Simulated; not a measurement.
# Nb2C: a trial structure relaxed, part 2 of 4

Aim: relax Nb2C from this start, CaCl2 type (Pnnm, No. 58), and see where it ends.

DFT PBE, scalar-relativistic, plane waves, PAW. Earlier steps stand in the parts before.

## (3) Coarse relaxation (candidate A)

File input.yaml:

```yaml
crystal:
  lattice:
    - [5.0229958616, 0.0, 0.0]
    - [0.0, 5.1759396459, 0.0]
    - [0.0, 0.0, 3.3808625992]
  atoms:
    - { symbol: Nb, position: [0.225, 0.825, 0.5] }
    - { symbol: Nb, position: [0.725, 0.675, 0.0] }
    - { symbol: Nb, position: [0.775, 0.175, 0.5] }
    - { symbol: Nb, position: [0.275, 0.325, 0.0] }
    - { symbol: C, position: [0.5, 0.5, 0.5] }
    - { symbol: C, position: [0.0, 0.0, 0.0] }
basis:
  ecutwfc: 420
kpoints:
  mp_grid: { grid: [4, 4, 6] }
hamiltonian:
  xc: pbe
scf:
  occupations: { method: gaussian, width: 0.1 }
  lower_state_search: "off"
output:
  forces: true
  stress: true
  eigenvalues: true
relax:
  adjacent_minimum: "off"
  f_tol: 0.04
  max_steps: 70
  cell: { stress_tol: 0.4 }
```

Run with:

```sh
$ dft run input.yaml --threads 1 --pin off --max-ram 2560MiB --backend cpu --events-out ev --progress --plain --runs-dir out
```

The program printed:

```text
Warning: RAYON_NUM_THREADS=1 ignored (pool sized by the plan → 1); use --threads N
Engine: dft, x86_64-unknown-linux-gnu
Pseudopotentials: kind: paw
Pseudopotential: Nb, paw, valence charge 13, recommended cutoff 420 eV (normal), Nb.paw
Pseudopotential: C, paw, valence charge 4, recommended cutoff 420 eV (normal), C.paw
Functional definition: PBE
  parameter kappa = 0.804
  parameter beta = 0.06672455060314922
  exchange = pbe_x(kappa = kappa, mu = beta*pi^2/3)
  correlation = pbe_c(beta = beta)
Crystal: 6 atoms, lattice volume = 87.898 Å³
Basis set: ecut = 420 eV, 1731 PW (Γ), exchange–correlation on 72×72×48 points (8 copies of the dense FFT grid, shifted against one another)
Bands: 36, of which v1, the nominal top of the filled ones, is band 30 counted from 1 (29 counted from 0)
Symmetry: 8 space group operations
Space group: Pnnm (ITA 58), of the structure as read, at distance tolerance 4.4e-5 Å
k-points: 36 of 96
Non-local potential: Nb, projectors of the file, l = 0: 3, l = 1: 2, l = 2: 2, l = 3: 1
Non-local potential: C, projectors of the file, l = 0: 2, l = 1: 2, l = 2: 1
PAW form: soft (Blöchl's): semilocal exchange-correlation on the pseudo side does not see the compensation charge
PAW one-centre angular grid: Nb, 590 points (default); XC on 64 Gauss nodes
PAW one-centre angular grid: C, 110 points (default); XC on 64 Gauss nodes
Initial density: superposition of atomic densities (neutral atoms: chi_scale 0, normalization atom), corrected by the library's trained network
Initial wavefunctions: pseudopotential atomic-orbital guess
Functional: x = pbe(κ = 0.804, μ = 0.2195149727645171), c = pbe(β = 0.06672455060314922)
SCF iter   1: F=—  HF=-18713.533290 eV  |F-HF|=—  |Δ(HF+E_count)|=         —  Δρ=5.04e-3  dr2=1.53e-2  ethr=1.77e-3  ⟨swp⟩=4.4  Hψ=4977  notcnv=0
preconditioner: auto → Kerker (q_TF=auto, 2.560 Å⁻¹)  [metal: Δε(μ)=0.038 eV  Ē_g=5.500 eV  σ=0.100 eV  W_gap=0.21  n_scr=30 (ndim 8)  ℏωp=21.0 eV  f_vac=0.000  D(μ)=3.06/eV (n_scr^D=22)]
SCF iter   2: F=—  HF=-18713.531349 eV  |F-HF|=—  |Δ(HF+E_count)|=   1.94e-3  Δρ=2.83e-3  dr2=4.65e-3  ethr=2.56e-5  ⟨swp⟩=1.2  Hψ=1603  notcnv=0
SCF iter   3: F=—  HF=-18713.531154 eV  |F-HF|=—  |Δ(HF+E_count)|=   1.95e-4  Δρ=5.59e-4  dr2=3.03e-4  ethr=7.75e-6  ⟨swp⟩=2.5  Hψ=1635  notcnv=0
SCF iter   4: F=—  HF=-18713.531113 eV  |F-HF|=—  |Δ(HF+E_count)|=   4.11e-5  Δρ=1.10e-4  dr2=1.36e-5  ethr=5.05e-7  ⟨swp⟩=2.4  Hψ=1700  notcnv=0
SCF iter   5: F=—  HF=-18713.531122 eV  |F-HF|=—  |Δ(HF+E_count)|=   9.15e-6  Δρ=2.18e-5  dr2=4.08e-7  ethr=2.26e-8  ⟨swp⟩=2.0  Hψ=1679  notcnv=0
SCF iter   6: F=-18713.531122 eV  HF=-18713.531122 eV  |F-HF|=6.56e-9  |Δ(HF+E_count)|=   5.27e-8  Δρ=4.66e-6  dr2=1.91e-8  ethr=1.67e-10  ⟨swp⟩=6.8  Hψ=5107  notcnv=0
SCF 1 converged in 6 iterations: F = -18713.531122 eV  dr2 = 1.91e-8
relax step   1: F+E_penalty+E_count = -18713.53112214 eV  Δ(F+E_penalty+E_count) = +0.000e0 eV  max|allowed force component| = 4.532e-1 eV/Å  Δτ_max = 0.0000 Å  P = -5.550 GPa  Ω = 87.898 Å³  (6 SCF iters, dr2 threshold 1.00e-7 eV, accepted)
Crystal: 6 atoms, lattice volume = 85.089 Å³
Basis set: ecut = 420 eV, 1663 PW (Γ), exchange–correlation on 72×72×48 points (8 copies of the dense FFT grid, shifted against one another)
Initial density: handed on by an earlier stage of this run
Initial wavefunctions: those handed on with the density
iter 1 solved again at ethr=1.25e-4 eV; its pass at ethr=3.10e-3 eV (dr2=7.51e-2 eV) is discarded
SCF iter   1: F=—  HF=-18713.839483 eV  |F-HF|=—  |Δ(HF+E_count)|=         —  Δρ=1.01e-2  dr2=7.51e-2  ethr=1.25e-4  ⟨swp⟩=1.1  Hψ=7577  notcnv=0
preconditioner: auto → Kerker (q_TF=auto, 2.574 Å⁻¹)  [metal: Δε(μ)=0.017 eV  Ē_g=5.681 eV  σ=0.100 eV  W_gap=0.10  n_scr=22 (ndim 8)  ℏωp=21.3 eV  f_vac=0.000  D(μ)=3.67/eV (n_scr^D=38)]
SCF iter   2: F=—  HF=-18713.828173 eV  |F-HF|=—  |Δ(HF+E_count)|=   1.13e-2  Δρ=5.26e-3  dr2=1.60e-2  ethr=1.25e-4  ⟨swp⟩=2.0  Hψ=1579  notcnv=0
SCF iter   3: F=—  HF=-18713.826184 eV  |F-HF|=—  |Δ(HF+E_count)|=   1.99e-3  Δρ=1.13e-3  dr2=6.56e-4  ethr=2.67e-5  ⟨swp⟩=2.0  Hψ=1622  notcnv=0
SCF iter   4: F=—  HF=-18713.826199 eV  |F-HF|=—  |Δ(HF+E_count)|=   1.44e-5  Δρ=1.20e-4  dr2=6.55e-6  ethr=1.09e-6  ⟨swp⟩=2.1  Hψ=2239  notcnv=0
SCF iter   5: F=—  HF=-18713.826202 eV  |F-HF|=—  |Δ(HF+E_count)|=   3.78e-6  Δρ=1.78e-5  dr2=1.82e-7  ethr=1.09e-8  ⟨swp⟩=3.0  Hψ=2431  notcnv=0
SCF iter   6: F=-18713.826203 eV  HF=-18713.826203 eV  |F-HF|=2.71e-9  |Δ(HF+E_count)|=   3.40e-8  Δρ=3.02e-6  dr2=8.01e-9  ethr=3.04e-10  ⟨swp⟩=2.5  Hψ=4485  notcnv=0
SCF 2 converged in 6 iterations: F = -18713.826203 eV  dr2 = 8.01e-9
relax step   2: F+E_penalty+E_count = -18713.82620251 eV  Δ(F+E_penalty+E_count) = -2.951e-1 eV  max|allowed force component| = 4.362e-1 eV/Å  Δτ_max = 0.0519 Å  P = +0.882 GPa  Ω = 85.089 Å³  energy of the carried Pulay correction = +2.348e-3 eV  (6 SCF iters, dr2 threshold 6.00e-7 eV, accepted)
Crystal: 6 atoms, lattice volume = 84.854 Å³
iter 1 solved again at ethr=1.24e-5 eV; its pass at ethr=3.10e-3 eV (dr2=7.44e-3 eV) is discarded
SCF iter   1: F=—  HF=-18713.885388 eV  |F-HF|=—  |Δ(HF+E_count)|=         —  Δρ=3.79e-3  dr2=7.30e-3  ethr=1.24e-5  ⟨swp⟩=1.8  Hψ=6896  notcnv=0
preconditioner: auto → Kerker (q_TF=auto, 2.575 Å⁻¹)  [metal: Δε(μ)=0.049 eV  Ē_g=5.649 eV  σ=0.100 eV  W_gap=0.27  n_scr=22 (ndim 8)  ℏωp=21.3 eV  f_vac=0.000  D(μ)=3.16/eV (n_scr^D=22)]
SCF iter   2: F=—  HF=-18713.884605 eV  |F-HF|=—  |Δ(HF+E_count)|=   7.83e-4  Δρ=2.33e-3  dr2=3.00e-3  ethr=1.22e-5  ⟨swp⟩=1.0  Hψ=1296  notcnv=0
SCF iter   3: F=—  HF=-18713.884098 eV  |F-HF|=—  |Δ(HF+E_count)|=   5.06e-4  Δρ=2.30e-4  dr2=2.55e-5  ethr=5.00e-6  ⟨swp⟩=2.4  Hψ=2234  notcnv=0
SCF iter   4: F=—  HF=-18713.884099 eV  |F-HF|=—  |Δ(HF+E_count)|=   5.73e-7  Δρ=5.69e-5  dr2=1.67e-6  ethr=4.25e-8  ⟨swp⟩=2.3  Hψ=1986  notcnv=0
iter 5 did not close the SCF: its close was put off for the readings that it lacked (scf_convergence_deferred on its scf_iter line)
SCF iter   5: F=-18713.884099 eV  HF=-18713.884099 eV  |F-HF|=3.74e-9  |Δ(HF+E_count)|=   2.79e-7  Δρ=1.02e-5  dr2=5.93e-8  ethr=2.78e-9  ⟨swp⟩=2.0  Hψ=1695  notcnv=0
SCF iter   6: F=-18713.884099 eV  HF=-18713.884099 eV  |F-HF|=6.73e-10  |Δ(HF+E_count)|=   9.87e-9  Δρ=1.99e-6  dr2=3.16e-9  ethr=9.89e-11  ⟨swp⟩=1.9  Hψ=3856  notcnv=0
SCF 3 converged in 6 iterations: F = -18713.884099 eV  dr2 = 3.16e-9
relax step   3: F+E_penalty+E_count = -18713.88409916 eV  Δ(F+E_penalty+E_count) = -5.790e-2 eV  max|allowed force component| = 4.831e-1 eV/Å  Δτ_max = 0.0230 Å  P = +1.059 GPa  Ω = 84.854 Å³  energy of the carried Pulay correction = +2.548e-3 eV  (6 SCF iters, dr2 threshold 6.00e-7 eV, accepted)
Crystal: 6 atoms, lattice volume = 83.695 Å³
Basis set: ecut = 420 eV, 1641 PW (Γ), exchange–correlation on 72×72×48 points (8 copies of the dense FFT grid, shifted against one another)
iter 1 solved again at ethr=4.37e-4 eV; its pass at ethr=3.10e-3 eV (dr2=2.62e-1 eV) is discarded
SCF iter   1: F=—  HF=-18714.119552 eV  |F-HF|=—  |Δ(HF+E_count)|=         —  Δρ=2.22e-2  dr2=2.62e-1  ethr=4.37e-4  ⟨swp⟩=1.0  Hψ=7771  notcnv=0
preconditioner: auto → Kerker (q_TF=auto, 2.581 Å⁻¹)  [metal: Δε(μ)=0.027 eV  Ē_g=5.719 eV  σ=0.100 eV  W_gap=0.15  n_scr=22 (ndim 8)  ℏωp=21.5 eV  f_vac=0.000  D(μ)=3.78/eV (n_scr^D=38)]
SCF iter   2: F=—  HF=-18714.093567 eV  |F-HF|=—  |Δ(HF+E_count)|=   2.60e-2  Δρ=1.36e-2  dr2=1.06e-1  ethr=4.37e-4  ⟨swp⟩=1.0  Hψ=1296  notcnv=0
SCF iter   3: F=—  HF=-18714.076452 eV  |F-HF|=—  |Δ(HF+E_count)|=   1.71e-2  Δρ=1.34e-3  dr2=1.04e-3  ethr=1.77e-4  ⟨swp⟩=2.9  Hψ=2260  notcnv=0
SCF iter   4: F=—  HF=-18714.076620 eV  |F-HF|=—  |Δ(HF+E_count)|=   1.68e-4  Δρ=4.52e-4  dr2=6.89e-5  ethr=1.74e-6  ⟨swp⟩=2.8  Hψ=2267  notcnv=0
SCF iter   5: F=—  HF=-18714.076607 eV  |F-HF|=—  |Δ(HF+E_count)|=   1.28e-5  Δρ=5.00e-5  dr2=1.24e-6  ethr=1.15e-7  ⟨swp⟩=2.6  Hψ=1991  notcnv=0
SCF iter   6: F=-18714.076608 eV  HF=-18714.076608 eV  |F-HF|=2.52e-9  |Δ(HF+E_count)|=   4.60e-7  Δρ=8.17e-6  dr2=3.79e-8  ethr=1.00e-9  ⟨swp⟩=6.6  Hψ=5180  notcnv=0
SCF 4 converged in 6 iterations: F = -18714.076608 eV  dr2 = 3.79e-8
relax step   4: F+E_penalty+E_count = -18714.07660774 eV  Δ(F+E_penalty+E_count) = -1.925e-1 eV  max|allowed force component| = 1.024e-1 eV/Å  Δτ_max = 0.1553 Å  P = +1.335 GPa  Ω = 83.695 Å³  energy of the carried Pulay correction = +3.543e-3 eV  (6 SCF iters, dr2 threshold 6.00e-7 eV, accepted)
Crystal: 6 atoms, lattice volume = 85.085 Å³
Basis set: ecut = 420 eV, 1689 PW (Γ), exchange–correlation on 72×72×48 points (8 copies of the dense FFT grid, shifted against one another)
iter 1 solved again at ethr=2.77e-5 eV; its pass at ethr=3.10e-3 eV (dr2=1.66e-2 eV) is discarded
SCF iter   1: F=—  HF=-18714.088295 eV  |F-HF|=—  |Δ(HF+E_count)|=         —  Δρ=5.85e-3  dr2=1.67e-2  ethr=2.77e-5  ⟨swp⟩=1.6  Hψ=6978  notcnv=0
preconditioner: auto → Kerker (q_TF=auto, 2.574 Å⁻¹)  [metal: Δε(μ)=0.025 eV  Ē_g=5.656 eV  σ=0.100 eV  W_gap=0.14  n_scr=22 (ndim 8)  ℏωp=21.3 eV  f_vac=0.000  D(μ)=3.20/eV (n_scr^D=22)]
SCF iter   2: F=—  HF=-18714.086933 eV  |F-HF|=—  |Δ(HF+E_count)|=   1.36e-3  Δρ=3.56e-3  dr2=6.72e-3  ethr=2.77e-5  ⟨swp⟩=1.0  Hψ=1296  notcnv=0
SCF iter   3: F=—  HF=-18714.086113 eV  |F-HF|=—  |Δ(HF+E_count)|=   8.21e-4  Δρ=3.51e-4  dr2=5.11e-5  ethr=1.12e-5  ⟨swp⟩=2.9  Hψ=2249  notcnv=0
SCF iter   4: F=—  HF=-18714.086106 eV  |F-HF|=—  |Δ(HF+E_count)|=   6.30e-6  Δρ=6.47e-5  dr2=2.70e-6  ethr=8.52e-8  ⟨swp⟩=2.9  Hψ=2424  notcnv=0
iter 5 did not close the SCF: its close was put off for the readings that it lacked (scf_convergence_deferred on its scf_iter line)
SCF iter   5: F=-18714.086107 eV  HF=-18714.086107 eV  |F-HF|=3.14e-8  |Δ(HF+E_count)|=   4.37e-7  Δρ=1.59e-5  dr2=1.37e-7  ethr=4.50e-9  ⟨swp⟩=2.0  Hψ=1668  notcnv=0
SCF iter   6: F=-18714.086107 eV  HF=-18714.086107 eV  |F-HF|=1.31e-10  |Δ(HF+E_count)|=   4.80e-8  Δρ=2.61e-6  dr2=4.40e-9  ethr=2.28e-10  ⟨swp⟩=2.5  Hψ=4066  notcnv=0
SCF 5 converged in 6 iterations: F = -18714.086107 eV  dr2 = 4.40e-9
relax step   5: F+E_penalty+E_count = -18714.08610670 eV  Δ(F+E_penalty+E_count) = -9.499e-3 eV  max|allowed force component| = 5.451e-2 eV/Å  Δτ_max = 0.0388 Å  P = -1.712 GPa  Ω = 85.085 Å³  energy of the carried Pulay correction = +2.352e-3 eV  (6 SCF iters, dr2 threshold 6.00e-7 eV, accepted)
Crystal: 6 atoms, lattice volume = 84.332 Å³
Basis set: ecut = 420 eV, 1665 PW (Γ), exchange–correlation on 72×72×48 points (8 copies of the dense FFT grid, shifted against one another)
iter 1 solved again at ethr=9.20e-6 eV; its pass at ethr=3.10e-3 eV (dr2=5.52e-3 eV) is discarded
SCF iter   1: F=—  HF=-18714.098722 eV  |F-HF|=—  |Δ(HF+E_count)|=         —  Δρ=3.32e-3  dr2=5.51e-3  ethr=9.20e-6  ⟨swp⟩=2.1  Hψ=7084  notcnv=0
preconditioner: auto → Kerker (q_TF=auto, 2.578 Å⁻¹)  [metal: Δε(μ)=0.013 eV  Ē_g=5.698 eV  σ=0.100 eV  W_gap=0.07  n_scr=22 (ndim 8)  ℏωp=21.4 eV  f_vac=0.000  D(μ)=3.71/eV (n_scr^D=38)]
SCF iter   2: F=—  HF=-18714.098175 eV  |F-HF|=—  |Δ(HF+E_count)|=   5.46e-4  Δρ=2.02e-3  dr2=2.19e-3  ethr=9.19e-6  ⟨swp⟩=1.0  Hψ=1296  notcnv=0
SCF iter   3: F=—  HF=-18714.097845 eV  |F-HF|=—  |Δ(HF+E_count)|=   3.30e-4  Δρ=1.99e-4  dr2=2.04e-5  ethr=3.65e-6  ⟨swp⟩=3.0  Hψ=2244  notcnv=0
SCF iter   4: F=—  HF=-18714.097798 eV  |F-HF|=—  |Δ(HF+E_count)|=   4.68e-5  Δρ=5.60e-5  dr2=1.32e-6  ethr=3.40e-8  ⟨swp⟩=2.6  Hψ=2213  notcnv=0
iter 5 did not close the SCF: its close was put off for the readings that it lacked (scf_convergence_deferred on its scf_iter line)
SCF iter   5: F=-18714.097799 eV  HF=-18714.097799 eV  |F-HF|=7.04e-9  |Δ(HF+E_count)|=   5.17e-7  Δρ=8.80e-6  dr2=4.26e-8  ethr=2.20e-9  ⟨swp⟩=2.4  Hψ=2001  notcnv=0
SCF iter   6: F=-18714.097799 eV  HF=-18714.097799 eV  |F-HF|=6.55e-11  |Δ(HF+E_count)|=   1.50e-8  Δρ=1.38e-6  dr2=1.18e-9  ethr=7.09e-11  ⟨swp⟩=2.3  Hψ=3894  notcnv=0
SCF 6 converged in 6 iterations: F = -18714.097799 eV  dr2 = 1.18e-9
relax step   6: F+E_penalty+E_count = -18714.09779852 eV  Δ(F+E_penalty+E_count) = -1.169e-2 eV  max|allowed force component| = 2.161e-2 eV/Å  Δτ_max = 0.0224 Å  P = -0.034 GPa  Ω = 84.332 Å³  energy of the carried Pulay correction = +2.994e-3 eV  (6 SCF iters, dr2 threshold 6.00e-7 eV, accepted)
Basis set: ecut = 420 eV, 1665 PW (Γ), exchange–correlation on 72×80×48 points (8 copies of the dense FFT grid, shifted against one another)
Initial wavefunctions: pseudopotential atomic-orbital guess (no wavefunctions were taken with the density)
iter 1 solved again at ethr=1.69e-8 eV; its pass at ethr=3.10e-3 eV (dr2=1.01e-5 eV) is discarded
SCF iter   1: F=—  HF=-18714.098401 eV  |F-HF|=—  |Δ(HF+E_count)|=         —  Δρ=2.52e-4  dr2=5.75e-6  ethr=1.69e-8  ⟨swp⟩=3.5  Hψ=8736  notcnv=0
preconditioner: auto → Kerker (q_TF=auto, 2.578 Å⁻¹)  [metal: Δε(μ)=0.011 eV  Ē_g=5.697 eV  σ=0.100 eV  W_gap=0.06  n_scr=22 (ndim 8)  ℏωp=21.4 eV  f_vac=0.000  D(μ)=3.70/eV (n_scr^D=38)]
SCF iter   2: F=—  HF=-18714.098420 eV  |F-HF|=—  |Δ(HF+E_count)|=   1.85e-5  Δρ=1.34e-4  dr2=1.59e-6  ethr=9.59e-9  ⟨swp⟩=1.9  Hψ=1675  notcnv=0
SCF iter   3: F=—  HF=-18714.098427 eV  |F-HF|=—  |Δ(HF+E_count)|=   7.11e-6  Δρ=5.40e-6  dr2=4.97e-9  ethr=2.65e-9  ⟨swp⟩=2.3  Hψ=2063  notcnv=0
iter 4 did not close the SCF: its close was put off for the readings that it lacked (scf_convergence_deferred on its scf_iter line)
SCF iter   4: F=-18714.098427 eV  HF=-18714.098427 eV  |F-HF|=2.55e-11  |Δ(HF+E_count)|=   8.35e-9  Δρ=5.95e-7  dr2=1.61e-10  ethr=8.28e-12  ⟨swp⟩=2.0  Hψ=2186  notcnv=0
iter 5 did not close the SCF: its close was put off for the readings that it lacked (scf_convergence_deferred on its scf_iter line)
SCF iter   5: F=-18714.098427 eV  HF=-18714.098427 eV  |F-HF|=3.64e-12  |Δ(HF+E_count)|=  5.09e-11  Δρ=1.28e-7  dr2=1.48e-11  ethr=1.00e-12  ⟨swp⟩=1.0  Hψ=1296  notcnv=0
SCF iter   6: F=-18714.098427 eV  HF=-18714.098427 eV  |F-HF|=1.09e-11  |Δ(HF+E_count)|=  7.28e-12  Δρ=3.38e-8  dr2=1.03e-12  ethr=1.00e-12  ⟨swp⟩=2.0  Hψ=2864  notcnv=0
SCF 7 converged in 6 iterations: F = -18714.098427 eV  dr2 = 1.03e-12
relax step   7: F+E_penalty+E_count = -18714.09842674 eV  Δ(F+E_penalty+E_count) = -6.282e-4 eV  max|allowed force component| = 2.214e-2 eV/Å  Δτ_max = 0.0000 Å  P = -0.029 GPa  Ω = 84.332 Å³  stress off target by 1.92e-1 GPa  SCF on the basis re-selected at this cell (its energy is not comparable with the rows above)  (6 SCF iters)
basis re-selected at this cell: Δ(F+E_penalty+E_count) = -6.282e-4 eV, ΔP = +0.004 GPa vs the last step (what re-selecting the basis moved, of the pressure what is left beyond the Pulay correction that the steps carried, after the strain that the cell walked since its last selection, with what the two solves' SCF thresholds leave and, on support functions, any second-order correction that the steps lacked; it is no measure of the basis error at this ecutwfc). The dense FFT grid was sized anew with the basis: this SCF ran on 36×40×24 points, the steps before it on 36×36×24, so part of this shift can come from that change (see relax.cell in the input reference). This SCF's stress stands 1.92e-1 GPa from its target on what of the cell is left free (relax.cell.stress_tol is 4.00e-1 GPa) and its largest allowed force component is 2.21e-2 eV/Å (relax.f_tol is 4.00e-2 eV/Å): within both
SCF converged after 6 iterations
Free energy (F): -18714.098427 eV
Harris-Foulkes:  -18714.098427 eV  (|F-HF|=1.09e-11)
Internal energy: -18714.079932 eV  (E = F + TS)
E sigma→0 (E₀):  -18714.089179 eV
Entropy (-TS):   -0.018495 eV (-3.082 meV/atom)
Fermi energy:    17.081092 eV
--- Per-component energies (eV) ---
  E_band       = -259.810424
  E_kinetic    = 1755.369795
  E_local      = -2977.725783  (includes V_loc(G=0)·N_el)
  E_nonlocal   = 525.724967
  E_hartree    = 925.216441
  E_xc         = -800.661830
  E_vxc        = -974.137215  (∫ρ·V_xc dr)
  E_paw        = -12488.983923  (= ΣΔE_a)
  E_vpaw       = -439.475096  (= ΣTr[D̂ρ^β])
  E_aug_tail   = 0.000037  (compensation charges beyond the density's cutoff)
  E_ewald      = -5653.019635
  E_smearing   = -0.018495  (= −TS)
  E_closure    = 0.000000  (closes the sum)
  Σ components = -18714.098427   (vs F -18714.098427, Δ=0.00e0)
--- Forces (eV/Å), atoms counted from 1 ---
  atom   1  Nb    -0.00101224    -0.02213807     0.00000000
  atom   2  Nb    -0.00101224     0.02213807     0.00000000
  atom   3  Nb     0.00101224     0.02213807    -0.00000000
  atom   4  Nb     0.00101224    -0.02213807    -0.00000000
  atom   5  C      0.00000000     0.00000000     0.00000000
  atom   6  C      0.00000000     0.00000000     0.00000000
  max |Σ_I F_I| component: 3.16e-30 eV/Å
--- Stress (GPa, compression-positive) ---
       -0.115926      -0.000000       0.000000
       -0.000000       0.191660      -0.000000
        0.000000      -0.000000      -0.163489
  P = ⅓ Tr σ = -0.0293 GPa (-0.293 kbar)
--- Band table (eV; the first three rows and the last of 36) ---
  k-point 0: bands = ["-37.7105", "-37.5797", "-37.5638", "-37.5552", "-14.3357", "-14.0359", "-13.9378", "-13.7943", "-13.6803", "-13.6174", "-13.4752", "-13.4723", "-13.4466", "-13.3915", "-13.3038", "-13.2785", "5.2052", "7.2419", "11.2978", "11.7664", "13.0114", "13.1697", "13.3367", "14.2041", "14.3624", "15.3823", "16.5706", "16.9176", "17.2934", "17.3156", "17.5815", "17.5835", "17.7486", "18.2203", "18.5355", "20.1045"]
  k-point 1: bands = ["-37.6892", "-37.5677", "-37.5544", "-37.5539", "-14.2757", "-13.9985", "-13.8900", "-13.7742", "-13.7553", "-13.6465", "-13.5994", "-13.5729", "-13.5703", "-13.4693", "-13.3231", "-13.2955", "5.4949", "7.2194", "11.7783", "12.2520", "12.3508", "13.3160", "13.8582", "14.1213", "14.1958", "15.0647", "16.2634", "16.4990", "16.7142", "16.9143", "17.0346", "17.7579", "18.0002", "18.3283", "19.4418", "19.8111"]
  k-point 2: bands = ["-37.6387", "-37.5606", "-37.5429", "-37.5349", "-14.1429", "-13.9999", "-13.8816", "-13.8600", "-13.8543", "-13.8138", "-13.7368", "-13.7177", "-13.6375", "-13.5534", "-13.3927", "-13.3524", "6.1034", "7.0263", "11.8859", "12.8201", "13.0227", "13.1001", "13.3943", "13.8081", "14.4006", "15.1113", "15.3447", "15.7727", "15.9471", "16.2824", "18.0835", "18.6885", "19.2684", "19.5230", "19.5524", "19.8850"]
  k-point 35: bands = ["-37.5613", "-37.5613", "-37.5552", "-37.5552", "-14.2593", "-14.2593", "-14.1570", "-14.1570", "-13.6354", "-13.6354", "-13.5794", "-13.5794", "-13.5759", "-13.5759", "-13.4276", "-13.4276", "6.4930", "6.4930", "12.4111", "12.4111", "12.8983", "12.8983", "13.2298", "13.2298", "15.1976", "15.1976", "15.3218", "15.3218", "17.6754", "17.6754", "18.1087", "18.1087", "19.1107", "19.1107", "20.5875", "20.5875"]
--- Relaxed structure (6 steps of the walk, 6 accepted, 1 SCFs on fresh bases) ---
  F+E_penalty+E_count = -18714.09842674 eV   max|allowed force component| = 2.214e-2 eV/Å   (the final SCF, on the basis selected at the relaxed cell)
  cell:  # Å, volume = 84.3321 Å³
    - [4.957162706419158, 2.3933312389186415e-33, -2.7740884814738798e-33]
    - [2.466205106795376e-33, 5.494876064267024, -6.503988442431985e-18]
    - [-1.8671749394790626e-33, -4.248328376097953e-18, 3.096006020055264]
  atoms:
    - { symbol: Nb, position: [0.25550418651940676, 0.844219809425887, 0.49999999999999994] }
    - { symbol: Nb, position: [0.7555041865194065, 0.6557801905741129, -1.6333941422702594e-18] }
    - { symbol: Nb, position: [0.7444958134805933, 0.15578019057411288, 0.49999999999999994] }
    - { symbol: Nb, position: [0.24449581348059327, 0.344219809425887, 1.6333941422702592e-18] }
    - { symbol: C, position: [0.49999999999999994, 0.5, 0.49999999999999994] }
    - { symbol: C, position: [-9.209502449794902e-19, -5.027271166166688e-19, 1.4278496465721915e-35] }
```

It took 50 s on 1 thread of Intel Xeon at 2.70GHz, shared host; peak memory 0.43 GiB.

Relaxation path:

| step | E - E(step 1) (eV/cell) | largest force component (eV/Å) | pressure (GPa) | volume (Å³) |
| --- | --- | --- | --- | --- |
| 1 | 0.0000 | 0.4532 | -5.55 | 87.90 |
| 2 | -0.2951 | 0.4362 | 0.88 | 85.09 |
| 3 | -0.3530 | 0.4831 | 1.06 | 84.85 |
| 4 | -0.5455 | 0.1024 | 1.33 | 83.69 |
| 5 | -0.5550 | 0.0545 | -1.71 | 85.08 |
| 6 | -0.5667 | 0.0216 | -0.03 | 84.33 |
| 7 | -0.5673 | 0.0221 | -0.03 | 84.33 |

Step 1 is the start. Step 7 repeats the geometry before it on a plane-wave basis chosen anew for that cell, so its energy need not be comparable with the rows above.

|  | before | after | change |
| --- | --- | --- | --- |
| a (Å) | 5.023 | 4.957 | -1.3 % |
| b (Å) | 5.176 | 5.495 | +6.2 % |
| c (Å) | 3.381 | 3.096 | -8.4 % |
| volume (Å³/atom) | 14.65 | 14.06 | -4.1 % |
| shortest distance (Å) | 2.177 | 2.176 | 0.0 % |
| space group (0.01 Å) | Pnnm | Pnnm | same |

The run keeps the 8 symmetry operations of the start, so it could not have lowered the symmetry.

(Continued in part 3 of 4.)
